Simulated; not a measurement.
# SnGeO2: the cell at several levels of theory, part 2 of 2

The system is SnGeO2, litharge host, a generated structure that needn't be the ground state.

Plane waves. Earlier steps stand in the parts before.

### Step 3. r2SCAN+rVV10: cell and atoms

Start: the result of step 2.

Contents of input.yaml:

```yaml
crystal:
  lattice:
    - [3.7158484963, 0.0, 0.0]
    - [0.0, 3.7158484963, 0.0]
    - [0.0, 0.0, 4.5525181126]
  atoms:
    - { symbol: Ge, position: [0.0, 0.0, 0.2285747062] }
    - { symbol: Sn, position: [0.5, 0.5, 0.7450233235] }
    - { symbol: O, position: [0.5, 0.0, 0.0132009851] }
    - { symbol: O, position: [0.0, 0.5, 0.0132009851] }
kpoints:
  mp_grid: { grid: [6, 6, 6] }
hamiltonian:
  xc: r2scan
  dispersion: rvv10
scf:
  occupations: { method: fermi_dirac, width: 0.02 }
relax:
  f_tol: 0.005
  cell: {}
```

Run with:

```
> dft run input.yaml --threads 2 --pin off --max-ram 29491MiB --backend cpu --events-out ev --progress --plain --runs-dir out
```

The log of the run:

```text
Engine: dft, x86_64-unknown-linux-gnu
Pseudopotentials: kind: paw
Pseudopotential: Ge, paw, valence charge 14, recommended cutoff 500 eV (meta_gga), Ge.paw
Pseudopotential: Sn, paw, valence charge 14, recommended cutoff 500 eV (meta_gga), Sn.paw
Pseudopotential: O, paw, valence charge 6, recommended cutoff 500 eV (meta_gga), O.paw
Functional definition: r2SCAN+rVV10
  parameter k0 = 0.174
  parameter k1 = 0.065
  parameter a1 = 4.9479
  exchange = r2scan_x(k0 = k0, k1 = k1, a1 = a1)
  correlation = r2scan_c + rvv10(11.95, 0.0093)
Crystal: 4 atoms, lattice volume = 62.859 Å³
Basis set: ecut = 500 eV, 1609 PW (Γ), exchange–correlation on 128×128×160 points (64 copies of the dense FFT grid, shifted against one another)
Bands: 24, of which v1, the nominal top of the filled ones, is band 20 counted from 1 (19 counted from 0)
Symmetry: 8 space group operations
Space group: P4mm (ITA 99), of the structure as read, at distance tolerance 4.0e-5 Å
k-points: 40 of 216 (time reversal used)
Non-local potential: Ge, projectors of the file, l = 0: 2, l = 1: 2, l = 2: 3, l = 3: 1
Non-local potential: Sn, projectors of the file, l = 0: 2, l = 1: 2, l = 2: 2, l = 3: 2
Non-local potential: O, projectors of the file, l = 0: 2, l = 1: 2, l = 2: 1
PAW form: soft (Blöchl's): semilocal exchange-correlation on the pseudo side does not see the compensation charge
rVV10 density: all electrons in the spheres
PAW frozen core: Ge, regenerated for the run's functional (the file was generated under x = pbe(κ = 0.804, μ = 0.2195149727645171), c = pbe(β = 0.06672455060314922))
PAW frozen core: Sn, regenerated for the run's functional (the file was generated under x = pbe(κ = 0.804, μ = 0.2195149727645171), c = pbe(β = 0.06672455060314922))
PAW frozen core: O, regenerated for the run's functional (the file was generated under x = pbe(κ = 0.804, μ = 0.2195149727645171), c = pbe(β = 0.06672455060314922))
PAW one-centre angular grid: Ge, 590 points (default); XC on 160 Gauss nodes
PAW one-centre angular grid: Sn, 590 points (default); XC on 249 of its mesh's 2787 points in the sphere
PAW one-centre angular grid: O, 302 points (default); XC on 160 Gauss nodes
Initial density: superposition of atomic densities (neutral atoms: chi_scale 0, normalization atom), corrected by the library's trained network
Initial wavefunctions: pseudopotential atomic-orbital guess
Functional: x = r2scan, c = r2scan + rvv10(b = 11.95, C = 0.0093); τ floored in thin density (d = 2e-4 eV/Å³)
SCF iter   1: F=—  HF=-11474.578756 eV  |F-HF|=—  |Δ(HF+E_count)|=         —  Δρ=7.48e-3  dr2=2.02e-2  dr2_τ=9.46e-2  ethr=1.77e-3  ⟨swp⟩=6.1  Hψ=4481  notcnv=0
preconditioner: auto → Resta (q_TF=auto, 2.530 Å⁻¹)  ε∞=3.2  [insulator: Δε(μ)=0.754 eV  Ē_g=20.071 eV  σ=0.020 eV  W_gap=1.00  n_scr=18 (ndim 8)  ℏωp=29.6 eV  f_vac=0.015  D(μ)=0.00/eV (n_scr^D=0)  ε∞_Penn≈3.2]
SCF iter   2: F=—  HF=-11474.660407 eV  |F-HF|=—  |Δ(HF+E_count)|=   8.17e-2  Δρ=4.55e-3  dr2=1.04e-2  dr2_τ=2.32e-4  ethr=5.04e-5  ⟨swp⟩=2.3  Hψ=2260  notcnv=0
SCF iter   3: F=—  HF=-11474.660742 eV  |F-HF|=—  |Δ(HF+E_count)|=   3.36e-4  Δρ=2.70e-3  dr2=2.52e-3  dr2_τ=4.13e-4  ethr=2.60e-5  ⟨swp⟩=2.0  Hψ=1760  notcnv=0
SCF iter   4: F=—  HF=-11474.660405 eV  |F-HF|=—  |Δ(HF+E_count)|=   3.37e-4  Δρ=4.39e-4  dr2=8.15e-5  dr2_τ=2.71e-5  ethr=6.29e-6  ⟨swp⟩=2.9  Hψ=1888  notcnv=0
SCF iter   5: F=—  HF=-11474.660411 eV  |F-HF|=—  |Δ(HF+E_count)|=   6.08e-6  Δρ=2.14e-4  dr2=2.64e-5  dr2_τ=1.53e-6  ethr=2.04e-7  ⟨swp⟩=2.0  Hψ=1760  notcnv=0
SCF iter   6: F=—  HF=-11474.660415 eV  |F-HF|=—  |Δ(HF+E_count)|=   3.33e-6  Δρ=8.60e-5  dr2=4.80e-6  dr2_τ=3.29e-7  ethr=6.59e-8  ⟨swp⟩=2.0  Hψ=1307  notcnv=0
SCF iter   7: F=—  HF=-11474.660415 eV  |F-HF|=—  |Δ(HF+E_count)|=   5.40e-8  Δρ=3.28e-5  dr2=6.92e-7  dr2_τ=1.38e-8  ethr=1.20e-8  ⟨swp⟩=2.3  Hψ=1283  notcnv=0
SCF iter   8: F=-11474.660415 eV  HF=-11474.660415 eV  |F-HF|=2.49e-8  |Δ(HF+E_count)|=   5.17e-8  Δρ=8.28e-6  dr2=4.31e-8  dr2_τ=1.11e-9  ethr=2.50e-10  ⟨swp⟩=3.6  Hψ=3984  notcnv=0
SCF 1 converged in 8 iterations: F = -11474.660415 eV  dr2 = 4.31e-8
relax step   1: F+E_penalty+E_count = -11474.66041452 eV  Δ(F+E_penalty+E_count) = +0.000e0 eV  max|allowed force component| = 5.405e-1 eV/Å  Δτ_max = 0.0000 Å  P = -3.443 GPa  Ω = 62.859 Å³  (8 SCF iters, dr2 threshold 1.00e-7 eV, accepted)
Crystal: 4 atoms, lattice volume = 62.231 Å³
Basis set: ecut = 500 eV, 1577 PW (Γ), exchange–correlation on 128×128×160 points (64 copies of the dense FFT grid, shifted against one another)
rVV10 density: all electrons in the spheres
Initial density: handed on by an earlier stage of this run
Initial wavefunctions: those handed on with the density
iter 1 solved again at ethr=1.21e-5 eV; its pass at ethr=3.10e-3 eV (dr2=4.82e-3 eV) is discarded
SCF iter   1: F=—  HF=-11474.664176 eV  |F-HF|=—  |Δ(HF+E_count)|=         —  Δρ=3.15e-3  dr2=4.88e-3  dr2_τ=1.84e-2  ethr=1.21e-5  ⟨swp⟩=2.0  Hψ=5852  notcnv=0
preconditioner: auto → Resta (q_TF=auto, 2.535 Å⁻¹)  ε∞=3.2  [insulator: Δε(μ)=0.854 eV  Ē_g=20.230 eV  σ=0.020 eV  W_gap=1.00  n_scr=18 (ndim 8)  ℏωp=29.8 eV  f_vac=0.010  D(μ)=0.00/eV (n_scr^D=0)  ε∞_Penn≈3.2]
SCF iter   2: F=—  HF=-11474.682546 eV  |F-HF|=—  |Δ(HF+E_count)|=   1.84e-2  Δρ=2.00e-3  dr2=2.12e-3  dr2_τ=6.39e-5  ethr=1.21e-5  ⟨swp⟩=3.0  Hψ=1880  notcnv=0
SCF iter   3: F=—  HF=-11474.682584 eV  |F-HF|=—  |Δ(HF+E_count)|=   3.84e-5  Δρ=1.40e-3  dr2=1.05e-3  dr2_τ=1.45e-4  ethr=5.30e-6  ⟨swp⟩=2.0  Hψ=1520  notcnv=0
SCF iter   4: F=—  HF=-11474.682300 eV  |F-HF|=—  |Δ(HF+E_count)|=   2.85e-4  Δρ=2.29e-4  dr2=2.80e-5  dr2_τ=3.06e-6  ethr=2.63e-6  ⟨swp⟩=2.4  Hψ=1561  notcnv=0
SCF iter   5: F=—  HF=-11474.682306 eV  |F-HF|=—  |Δ(HF+E_count)|=   6.41e-6  Δρ=1.22e-4  dr2=7.01e-6  dr2_τ=2.98e-7  ethr=6.99e-8  ⟨swp⟩=2.5  Hψ=1626  notcnv=0
SCF iter   6: F=—  HF=-11474.682308 eV  |F-HF|=—  |Δ(HF+E_count)|=   1.85e-6  Δρ=2.80e-5  dr2=3.59e-7  dr2_τ=2.25e-8  ethr=1.00e-9  ⟨swp⟩=3.9  Hψ=4069  notcnv=0
SCF iter   7: F=-11474.682308 eV  HF=-11474.682308 eV  |F-HF|=1.23e-8  |Δ(HF+E_count)|=   2.05e-7  Δρ=1.15e-5  dr2=5.85e-8  dr2_τ=5.54e-9  ethr=8.99e-10  ⟨swp⟩=5.0  Hψ=3313  notcnv=0
SCF 2 converged in 7 iterations: F = -11474.682308 eV  dr2 = 5.85e-8
relax step   2: F+E_penalty+E_count = -11474.68230786 eV  Δ(F+E_penalty+E_count) = -2.189e-2 eV  max|allowed force component| = 1.311e-1 eV/Å  Δτ_max = 0.0304 Å  P = -0.453 GPa  Ω = 62.231 Å³  energy of the carried Pulay correction = +2.267e-4 eV  (7 SCF iters, dr2 threshold 4.00e-7 eV, accepted)
Crystal: 4 atoms, lattice volume = 61.026 Å³
Basis set: ecut = 500 eV, 1553 PW (Γ), exchange–correlation on 128×128×160 points (64 copies of the dense FFT grid, shifted against one another)
rVV10 density: all electrons in the spheres
iter 1 solved again at ethr=6.75e-6 eV; its pass at ethr=3.10e-3 eV (dr2=2.70e-3 eV) is discarded
SCF iter   1: F=—  HF=-11474.673085 eV  |F-HF|=—  |Δ(HF+E_count)|=         —  Δρ=2.63e-3  dr2=2.62e-3  dr2_τ=1.04e-2  ethr=6.75e-6  ⟨swp⟩=2.0  Hψ=5422  notcnv=0
preconditioner: auto → Resta (q_TF=auto, 2.543 Å⁻¹)  ε∞=3.2  [insulator: Δε(μ)=0.632 eV  Ē_g=20.248 eV  σ=0.020 eV  W_gap=1.00  n_scr=18 (ndim 8)  ℏωp=30.1 eV  f_vac=0.010  D(μ)=0.00/eV (n_scr^D=0)  ε∞_Penn≈3.2]
SCF iter   2: F=—  HF=-11474.684121 eV  |F-HF|=—  |Δ(HF+E_count)|=   1.10e-2  Δρ=1.32e-3  dr2=6.25e-4  dr2_τ=2.47e-5  ethr=6.55e-6  ⟨swp⟩=2.3  Hψ=1733  notcnv=0
SCF iter   3: F=—  HF=-11474.684135 eV  |F-HF|=—  |Δ(HF+E_count)|=   1.45e-5  Δρ=5.49e-4  dr2=1.41e-4  dr2_τ=1.92e-5  ethr=1.56e-6  ⟨swp⟩=2.0  Hψ=1725  notcnv=0
SCF iter   4: F=—  HF=-11474.684133 eV  |F-HF|=—  |Δ(HF+E_count)|=   2.40e-6  Δρ=1.50e-4  dr2=1.11e-5  dr2_τ=2.22e-6  ethr=3.53e-7  ⟨swp⟩=2.0  Hψ=1333  notcnv=0
SCF iter   5: F=—  HF=-11474.684138 eV  |F-HF|=—  |Δ(HF+E_count)|=   5.20e-6  Δρ=5.03e-5  dr2=1.40e-6  dr2_τ=2.83e-8  ethr=2.77e-8  ⟨swp⟩=2.0  Hψ=1277  notcnv=0
SCF iter   6: F=-11474.684139 eV  HF=-11474.684139 eV  |F-HF|=8.77e-10  |Δ(HF+E_count)|=   1.01e-6  Δρ=1.42e-5  dr2=9.53e-8  dr2_τ=3.07e-9  ethr=1.00e-9  ⟨swp⟩=5.0  Hψ=3560  notcnv=0
SCF 3 converged in 6 iterations: F = -11474.684139 eV  dr2 = 9.53e-8
relax step   3: F+E_penalty+E_count = -11474.68413918 eV  Δ(F+E_penalty+E_count) = -1.831e-3 eV  max|allowed force component| = 1.349e-1 eV/Å  Δτ_max = 0.0214 Å  P = +0.214 GPa  Ω = 61.026 Å³  energy of the carried Pulay correction = +6.681e-4 eV  (6 SCF iters, dr2 threshold 4.00e-7 eV, accepted)
Crystal: 4 atoms, lattice volume = 61.494 Å³
Basis set: ecut = 500 eV, 1569 PW (Γ), exchange–correlation on 128×128×160 points (64 copies of the dense FFT grid, shifted against one another)
rVV10 density: all electrons in the spheres
iter 1 solved again at ethr=1.16e-6 eV; its pass at ethr=3.10e-3 eV (dr2=4.64e-4 eV) is discarded
SCF iter   1: F=—  HF=-11474.683090 eV  |F-HF|=—  |Δ(HF+E_count)|=         —  Δρ=1.06e-3  dr2=4.23e-4  dr2_τ=1.58e-3  ethr=1.16e-6  ⟨swp⟩=2.0  Hψ=5158  notcnv=0
preconditioner: auto → Resta (q_TF=auto, 2.540 Å⁻¹)  ε∞=3.2  [insulator: Δε(μ)=0.754 eV  Ē_g=20.243 eV  σ=0.020 eV  W_gap=1.00  n_scr=18 (ndim 8)  ℏωp=29.9 eV  f_vac=0.011  D(μ)=0.00/eV (n_scr^D=0)  ε∞_Penn≈3.2]
SCF iter   2: F=—  HF=-11474.685026 eV  |F-HF|=—  |Δ(HF+E_count)|=   1.94e-3  Δρ=5.32e-4  dr2=9.22e-5  dr2_τ=3.96e-6  ethr=1.06e-6  ⟨swp⟩=2.0  Hψ=1720  notcnv=0
SCF iter   3: F=—  HF=-11474.685027 eV  |F-HF|=—  |Δ(HF+E_count)|=   3.24e-7  Δρ=2.31e-4  dr2=2.42e-5  dr2_τ=3.24e-6  ethr=2.30e-7  ⟨swp⟩=2.1  Hψ=1620  notcnv=0
SCF iter   4: F=—  HF=-11474.685026 eV  |F-HF|=—  |Δ(HF+E_count)|=   5.35e-7  Δρ=5.84e-5  dr2=1.70e-6  dr2_τ=3.00e-7  ethr=6.05e-8  ⟨swp⟩=2.0  Hψ=1320  notcnv=0
SCF iter   5: F=-11474.685027 eV  HF=-11474.685027 eV  |F-HF|=9.65e-8  |Δ(HF+E_count)|=   9.75e-7  Δρ=1.87e-5  dr2=1.90e-7  dr2_τ=3.43e-9  ethr=1.00e-9  ⟨swp⟩=5.0  Hψ=3714  notcnv=0
SCF 4 converged in 5 iterations: F = -11474.685027 eV  dr2 = 1.90e-7
relax step   4: F+E_penalty+E_count = -11474.68502704 eV  Δ(F+E_penalty+E_count) = -8.879e-4 eV  max|allowed force component| = 4.286e-2 eV/Å  Δτ_max = 0.0092 Å  P = -0.058 GPa  Ω = 61.494 Å³  energy of the carried Pulay correction = +4.956e-4 eV  (5 SCF iters, dr2 threshold 4.00e-7 eV, accepted)
Crystal: 4 atoms, lattice volume = 61.496 Å³
rVV10 density: all electrons in the spheres
iter 1 solved again at ethr=1.75e-8 eV; its pass at ethr=3.10e-3 eV (dr2=7.00e-6 eV) is discarded
SCF iter   1: F=—  HF=-11474.685108 eV  |F-HF|=—  |Δ(HF+E_count)|=         —  Δρ=1.41e-4  dr2=7.02e-6  dr2_τ=8.26e-5  ethr=1.75e-8  ⟨swp⟩=2.0  Hψ=4491  notcnv=0
preconditioner: auto → Resta (q_TF=auto, 2.540 Å⁻¹)  ε∞=3.2  [insulator: Δε(μ)=0.746 eV  Ē_g=20.241 eV  σ=0.020 eV  W_gap=1.00  n_scr=18 (ndim 8)  ℏωp=29.9 eV  f_vac=0.011  D(μ)=0.00/eV (n_scr^D=0)  ε∞_Penn≈3.2]
SCF iter   2: F=—  HF=-11474.685125 eV  |F-HF|=—  |Δ(HF+E_count)|=   1.72e-5  Δρ=6.93e-5  dr2=1.64e-6  dr2_τ=9.84e-8  ethr=1.75e-8  ⟨swp⟩=2.6  Hψ=1694  notcnv=0
SCF iter   3: F=—  HF=-11474.685125 eV  |F-HF|=—  |Δ(HF+E_count)|=   1.09e-7  Δρ=2.66e-5  dr2=3.38e-7  dr2_τ=4.05e-8  ethr=4.10e-9  ⟨swp⟩=2.2  Hψ=1395  notcnv=0
SCF iter   4: F=-11474.685125 eV  HF=-11474.685125 eV  |F-HF|=1.84e-9  |Δ(HF+E_count)|=   1.70e-9  Δρ=8.04e-6  dr2=3.43e-8  dr2_τ=5.23e-9  ethr=2.87e-10  ⟨swp⟩=5.0  Hψ=3638  notcnv=0
SCF 5 converged in 4 iterations: F = -11474.685125 eV  dr2 = 3.43e-8
relax step   5: F+E_penalty+E_count = -11474.68512548 eV  Δ(F+E_penalty+E_count) = -9.844e-5 eV  max|allowed force component| = 2.130e-2 eV/Å  Δτ_max = 0.0013 Å  P = -0.045 GPa  Ω = 61.496 Å³  energy of the carried Pulay correction = +4.950e-4 eV  (4 SCF iters, dr2 threshold 1.15e-7 eV, accepted)
Crystal: 4 atoms, lattice volume = 61.447 Å³
rVV10 density: all electrons in the spheres
iter 1 solved again at ethr=3.40e-8 eV; its pass at ethr=3.10e-3 eV (dr2=1.36e-5 eV) is discarded
SCF iter   1: F=—  HF=-11474.685144 eV  |F-HF|=—  |Δ(HF+E_count)|=         —  Δρ=1.74e-4  dr2=1.36e-5  dr2_τ=1.53e-4  ethr=3.40e-8  ⟨swp⟩=2.0  Hψ=4949  notcnv=0
preconditioner: auto → Resta (q_TF=auto, 2.540 Å⁻¹)  ε∞=3.2  [insulator: Δε(μ)=0.741 eV  Ē_g=20.243 eV  σ=0.020 eV  W_gap=1.00  n_scr=18 (ndim 8)  ℏωp=30.0 eV  f_vac=0.011  D(μ)=0.00/eV (n_scr^D=0)  ε∞_Penn≈3.2]
SCF iter   2: F=—  HF=-11474.685192 eV  |F-HF|=—  |Δ(HF+E_count)|=   4.80e-5  Δρ=8.33e-5  dr2=3.26e-6  dr2_τ=2.10e-7  ethr=3.40e-8  ⟨swp⟩=2.0  Hψ=1560  notcnv=0
SCF iter   3: F=—  HF=-11474.685192 eV  |F-HF|=—  |Δ(HF+E_count)|=   1.30e-7  Δρ=4.08e-5  dr2=8.65e-7  dr2_τ=1.12e-7  ethr=8.14e-9  ⟨swp⟩=2.1  Hψ=1385  notcnv=0
SCF iter   4: F=—  HF=-11474.685192 eV  |F-HF|=—  |Δ(HF+E_count)|=   6.45e-8  Δρ=9.80e-6  dr2=5.17e-8  dr2_τ=7.85e-9  ethr=2.16e-9  ⟨swp⟩=2.2  Hψ=1392  notcnv=0
SCF iter   5: F=-11474.685192 eV  HF=-11474.685192 eV  |F-HF|=4.52e-9  |Δ(HF+E_count)|=   2.85e-8  Δρ=3.65e-6  dr2=7.41e-9  dr2_τ=2.25e-10  ethr=7.09e-11  ⟨swp⟩=5.0  Hψ=3337  notcnv=0
SCF 6 converged in 5 iterations: F = -11474.685192 eV  dr2 = 7.41e-9
relax step   6: F+E_penalty+E_count = -11474.68519195 eV  Δ(F+E_penalty+E_count) = -6.646e-5 eV  max|allowed force component| = 8.730e-4 eV/Å  Δτ_max = 0.0015 Å  P = -0.004 GPa  Ω = 61.447 Å³  energy of the carried Pulay correction = +5.128e-4 eV  (5 SCF iters, dr2 threshold 2.84e-8 eV, accepted)
Basis set: ecut = 500 eV, 1569 PW (Γ), exchange–correlation on 120×120×160 points (64 copies of the dense FFT grid, shifted against one another)
rVV10 density: all electrons in the spheres
Initial wavefunctions: pseudopotential atomic-orbital guess (no wavefunctions were taken with the density)
iter 1 solved again at ethr=7.42e-8 eV; its pass at ethr=3.10e-3 eV (dr2=2.97e-5 eV) is discarded
SCF iter   1: F=—  HF=-11474.684648 eV  |F-HF|=—  |Δ(HF+E_count)|=         —  Δρ=6.27e-5  dr2=2.16e-7  dr2_τ=8.36e-7  ethr=7.42e-8  ⟨swp⟩=3.3  Hψ=7046  notcnv=0
preconditioner: auto → Resta (q_TF=auto, 2.540 Å⁻¹)  ε∞=3.2  [insulator: Δε(μ)=0.742 eV  Ē_g=20.243 eV  σ=0.020 eV  W_gap=1.00  n_scr=18 (ndim 8)  ℏωp=30.0 eV  f_vac=0.011  D(μ)=0.00/eV (n_scr^D=0)  ε∞_Penn≈3.2]
SCF iter   2: F=—  HF=-11474.684650 eV  |F-HF|=—  |Δ(HF+E_count)|=   1.15e-6  Δρ=3.28e-5  dr2=6.79e-8  dr2_τ=1.10e-7  ethr=5.39e-10  ⟨swp⟩=2.0  Hψ=1761  notcnv=0
SCF iter   3: F=—  HF=-11474.684650 eV  |F-HF|=—  |Δ(HF+E_count)|=   3.68e-7  Δρ=4.44e-6  dr2=1.86e-9  dr2_τ=1.77e-9  ethr=1.70e-10  ⟨swp⟩=2.0  Hψ=1359  notcnv=0
SCF iter   4: F=—  HF=-11474.684650 eV  |F-HF|=—  |Δ(HF+E_count)|=   4.63e-9  Δρ=8.16e-7  dr2=2.04e-10  dr2_τ=3.17e-11  ethr=4.65e-12  ⟨swp⟩=2.0  Hψ=1760  notcnv=0
SCF iter   5: F=—  HF=-11474.684650 eV  |F-HF|=—  |Δ(HF+E_count)|=  1.86e-10  Δρ=3.19e-7  dr2=4.92e-11  dr2_τ=7.65e-12  ethr=1.00e-12  ⟨swp⟩=5.2  Hψ=3765  notcnv=0
SCF iter   6: F=-11474.684650 eV  HF=-11474.684650 eV  |F-HF|=1.82e-12  |Δ(HF+E_count)|=  1.09e-11  Δρ=1.22e-7  dr2=6.62e-12  dr2_τ=5.37e-13  ethr=1.00e-12  ⟨swp⟩=5.0  Hψ=3356  notcnv=0
SCF 7 converged in 6 iterations: F = -11474.684650 eV  dr2 = 6.62e-12
relax step   7: F+E_penalty+E_count = -11474.68465000 eV  Δ(F+E_penalty+E_count) = +5.419e-4 eV  max|allowed force component| = 1.096e-3 eV/Å  Δτ_max = 0.0000 Å  P = -0.001 GPa  Ω = 61.447 Å³  stress off target by 1.21e-3 GPa  SCF on the basis re-selected at this cell (its energy is not comparable with the rows above)  (6 SCF iters)
basis re-selected at this cell: Δ(F+E_penalty+E_count) = +5.419e-4 eV, ΔP = +0.003 GPa vs the last step (what re-selecting the basis moved, of the pressure what is left beyond the Pulay correction that the steps carried, after the strain that the cell walked since its last selection, with what the two solves' SCF thresholds leave and, on support functions, any second-order correction that the steps lacked; it is no measure of the basis error at this ecutwfc). The dense FFT grid was sized anew with the basis: this SCF ran on 30×30×40 points, the steps before it on 32×32×40, so part of this shift can come from that change (see relax.cell in the input reference). This SCF's stress stands 1.21e-3 GPa from its target on what of the cell is left free (relax.cell.stress_tol is 5.00e-2 GPa) and its largest allowed force component is 1.10e-3 eV/Å (relax.f_tol is 5.00e-3 eV/Å): within both
SCF converged after 6 iterations
Free energy (F): -11474.684650 eV
Harris-Foulkes:  -11474.684650 eV  (|F-HF|=1.82e-12)
Internal energy: -11474.684650 eV  (E = F + TS)
E sigma→0 (E₀):  -11474.684650 eV
Fermi energy:    9.944973 eV
--- Per-component energies (eV) ---
  E_band       = -251.913515
  E_kinetic    = 650.120715
  E_local      = -4004.932917  (includes V_loc(G=0)·N_el)
  E_nonlocal   = 480.011150
  E_hartree    = 1869.760892
  E_xc         = -586.909742
  E_vxc        = -382.214981  (∫ρ·V_xc dr)
  E_paw        = -6510.850747  (= ΣΔE_a)
  E_vpaw       = -758.055521  (= ΣTr[D̂ρ^β])
  E_aug_tail   = 0.001516  (compensation charges beyond the density's cutoff)
  E_vtau       = 23.634730  (kinetic-family band-sum trace: ∫τ·v_τ [+ j·A + Jᵃ·Aᵃ] dr)
  E_ewald      = -3371.471191
  E_core_change = -0.414328  (= ΣΔE_core)
  E_smearing   = -0.000000  (= −TS)
  E_closure    = 0.000000  (closes the sum)
  Σ components = -11474.684650   (vs F -11474.684650, Δ=0.00e0)
--- Forces (eV/Å), atoms counted from 1 ---
  atom   1  Ge    -0.00000000     0.00000000     0.00065641
  atom   2  Sn     0.00000000     0.00000000    -0.00109586
  atom   3  O     -0.00000000     0.00000000     0.00021902
  atom   4  O      0.00000000     0.00000000     0.00021902
  max |Σ_I F_I| component: 1.42e-6 eV/Å
--- Stress (GPa, compression-positive) ---
       -0.000584       0.000000      -0.000000
        0.000000      -0.000584       0.000000
       -0.000000       0.000000      -0.001211
  P = ⅓ Tr σ = -0.0008 GPa (-0.008 kbar)
--- Relaxed structure (6 steps of the walk, 6 accepted, 1 SCFs on fresh bases) ---
  F+E_penalty+E_count = -11474.68465000 eV   max|allowed force component| = 1.096e-3 eV/Å   (the final SCF, on the basis selected at the relaxed cell)
  cell:  # Å, volume = 61.4475 Å³
    - [3.6720241737870642, 0.0, -1.1519206532829088e-32]
    - [0.0, 3.6720241737870642, 0.0]
    - [-1.411289949945548e-32, 0.0, 4.557146343100874]
  atoms:
    - { symbol: Ge, position: [2.821503929774742e-33, 0.0, 0.22622773689002076] }
    - { symbol: Sn, position: [0.49999999999999994, 0.49999999999999994, 0.748122620393527] }
    - { symbol: O, position: [0.49999999999999994, 0.0, 0.012824821308226191] }
    - { symbol: O, position: [1.6941981116787486e-33, 0.49999999999999994, 0.012824821308226191] }
```

Run time: 43 s. Hardware: 2 threads of AMD EPYC 7R13 (Zen 3), shared host; peak memory 0.7 GiB.

Ionic steps:

```csv
step,energy change (meV/atom),largest force (eV/Å),pressure (GPa),volume (Å³/atom)
1,0.0,0.5405,-3.44,15.715
2,-5.5,0.1311,-0.45,15.558
3,-5.9,0.1349,0.21,15.257
4,-6.2,0.0429,-0.06,15.374
5,-6.2,0.0213,-0.05,15.374
6,-6.2,0.0009,0.00,15.362
7,-6.1,0.0011,0.00,15.362
```

Step 7 solves the same cell on a plane-wave basis chosen anew, so the energy can jump there without a move.

The table lists every geometry solved, with passes on a fresh basis, whose energies don't compare exactly with the rows above.

|  | before | after | change |
| --- | --- | --- | --- |
| a (Å) | 3.716 | 3.672 | -1.18 % |
| c (Å) | 4.553 | 4.557 | +0.10 % |
| volume (Å³/atom) | 15.715 | 15.362 | -2.25 % |
| shortest distance (Å) | 2.101 | 2.078 | -1.10 % |
| space group | P4mm | P4mm | same |

### Step 4. All levels compared

What follows sums up all 2 parts.

| level | a (Å) | c (Å) | volume (Å³/atom) | space group | SCF geometries |
| --- | --- | --- | --- | --- | --- |
| PBE-D3(BJ) | 3.716 | 4.553 | 15.715 | P4mm | 9 |
| r2SCAN+rVV10 | 3.672 | 4.557 | 15.362 | P4mm | 7 |

**Reading.** From the start to the first minimum the volume moved by -4.3 %. r2SCAN+rVV10 gives the smallest cell and PBE-D3(BJ) the largest; they differ by 2.3 % in volume, a mean of 0.8 % in length.
